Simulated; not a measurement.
# TaTi3: the cost of one run

Program: an electronic-structure code. Level of theory: DFT PBE, scalar-relativistic, plane waves, PAW. These are calculated values, not measurements.

1 further run of the same task is left out (it didn't finish).

### 1 The system as given

Symmetry: Amm2, No. 38, orthorhombic system. Conventional cell: a = 9.493 Å, b = 2.983 Å, c = 4.981 Å, α = 90.00°, β = 90.00°, γ = 90.00°. Around Ti (site symmetry mm2) lie 12 Ti at 2.87 to 2.98 Å. Ti (site symmetry m) is surrounded by 2 Ta at 2.84 Å and 9 Ti at 2.87 to 2.98 Å. Ta (site symmetry mm2) has 4 Ti at 2.84 Å and 6 Ta at 2.90 to 2.98 Å as nearest neighbours.

Coordinates:

```cif
data_structure
_symmetry_space_group_name_H-M 'Amm2'
_symmetry_Int_Tables_number 38
_cell_length_a 9.4931
_cell_length_b 2.9831
_cell_length_c 4.9807
_cell_angle_alpha 90.000
_cell_angle_beta 90.000
_cell_angle_gamma 90.000
_cell_volume 141.05
loop_
_atom_site_label
_atom_site_type_symbol
_atom_site_symmetry_multiplicity
_atom_site_Wyckoff_symbol
_atom_site_fract_x
_atom_site_fract_y
_atom_site_fract_z
_atom_site_occupancy
Ti1 Ti 2 b 0.50000 0.50000 0.52160 1
Ti2 Ti 4 c 0.25427 0.50000 0.87372 1
Ta1 Ta 2 a 0.00000 0.50000 0.40390 1
```

The cell was relaxed beforehand at this level, from a database cell with other species swapped in; it is a trial structure. At a tolerance of 0.05 Å it has space group Amm2 (No. 38); it has 17.63 Å³/atom, an uncorrected energy of +0.06 eV/atom over the elements.

### 2 Static run: bands, density of states and charges

Input file input.yaml:

```yaml
crystal:
  lattice:
    - [9.4931010978, 0.0, 0.0]
    - [0.0, 1.4915360969, 2.4903373071]
    - [0.0, -1.4915360969, 2.4903373071]
  atoms:
    - { symbol: Ti, position: [0.5, 0.0215995, 0.0215995] }
    - { symbol: Ti, position: [0.2542662323, 0.3737238603, 0.3737238603] }
    - { symbol: Ti, position: [0.7457337677, 0.3737238603, 0.3737238603] }
    - { symbol: Ta, position: [0.0, 0.9038987224, 0.9038987224] }
basis:
  ecutwfc: 420
kpoints:
  mp_grid: { grid: [6, 18, 18] }
  band_path:
    path:
      - [[0.0, 0.0, 0.0], [0.0, 0.5, 0.5], [0.0, 0.66032091, 0.33967909]]
      - [[0.0, 0.33967909, -0.33967909], [0.0, 0.0, 0.0], [0.5, 0.0, 0.0], [0.5, 0.33967909, -0.33967909]]
      - [[0.5, 0.66032091, 0.33967909], [0.5, 0.5, 0.5], [0.0, 0.5, 0.5]]
      - [[0.0, 0.0, 0.0], [0.0, 0.5, 0.0], [0.5, 0.5, 0.0], [0.5, 0.0, 0.0], [0.5, 0.5, 0.5]]
    npoints: 14
hamiltonian:
  xc: pbe
scf:
  occupations: { method: gaussian, width: 0.1 }
  n_extra_bands: 10
output:
  forces: true
  stress: true
  eigenvalues: true
  populations: true
  dos: { projected: true, de: 0.02, nscf_kmesh: { grid: [8, 22, 22] } }
  bader: true
```

Run with:

```
$ dft run input.yaml --threads 1 --pin off --max-ram 2560MiB --backend cpu --events-out ev --progress --plain --runs-dir out
```

What time and memory should one allow on 1 thread of Intel Xeon 6975P-C (Granite Rapids), shared host?

About 2 min, with a peak of 1.2 GiB.
